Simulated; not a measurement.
# BiB2: the cost of one run

Method: DFT r2SCAN, scalar-relativistic, plane waves, PAW.

1 further run of the same task is left out (set aside as unsound or not needed). Runs told in other sessions of the task aren't counted.

## 1. The structure to begin with

The structure is hexagonal, space group P6/mmm (No. 191). The conventional cell has a = 3.143 Å, b = 3.143 Å, c = 3.525 Å, α = 90.00°, β = 90.00°, γ = 120.00°. Sc (site symmetry 6/mmm) has 12 B at 2.53 Å in its first shell of neighbours. B (site symmetry -6m2) is surrounded by 3 B at 1.81 Å and 6 Sc at 2.53 Å.

Structure file:

```cif
data_structure
_symmetry_space_group_name_H-M 'P6/mmm'
_symmetry_Int_Tables_number 191
_cell_length_a 3.1428
_cell_length_b 3.1428
_cell_length_c 3.5246
_cell_angle_alpha 90.000
_cell_angle_beta 90.000
_cell_angle_gamma 120.000
_cell_volume 30.15
loop_
_atom_site_label
_atom_site_type_symbol
_atom_site_symmetry_multiplicity
_atom_site_Wyckoff_symbol
_atom_site_fract_x
_atom_site_fract_y
_atom_site_fract_z
_atom_site_occupancy
Sc1 Sc 1 a 0.00000 0.00000 0.00000 1
B1 B 2 d 0.33333 0.66667 0.50000 1
```

This cell was relaxed beforehand with the same method: volume 10.05 Å³/atom, gap on the mesh none (metal).

## 2. Sc → Bi: the starting cell

The start of BiB2: fractional positions of relaxed ScB2, cell scaled by 0.957, a guess from tabulated radii.

## 3. A first look at the start (BiB2)

input.yaml reads:

```yaml
crystal:
  lattice:
    - [3.0081241632, 0.0, 0.0]
    - [-1.5040620816, 2.605111943, 0.0]
    - [0.0, 0.0, 3.3735376501]
  atoms:
    - { symbol: Bi, position: [0.0, 0.0, 0.0] }
    - { symbol: B, position: [0.3333333333, 0.6666666667, 0.5] }
    - { symbol: B, position: [0.6666666667, 0.3333333333, 0.5] }
basis:
  ecutwfc: 500
kpoints:
  mp_grid: { grid: [6, 6, 6] }
hamiltonian:
  xc: r2scan
scf:
  occupations: { method: gaussian, width: 0.1 }
output:
  forces: true
  stress: true
  eigenvalues: true
```

Run with:

```sh
> dft run input.yaml --threads 1 --pin off --max-ram 2560MiB --backend cpu --events-out ev --progress --plain --runs-dir out
```

What time and memory should one allow on 1 thread of Arm Neoverse V1, shared host?

About 2.6 s, with a peak of 0.33 GiB.
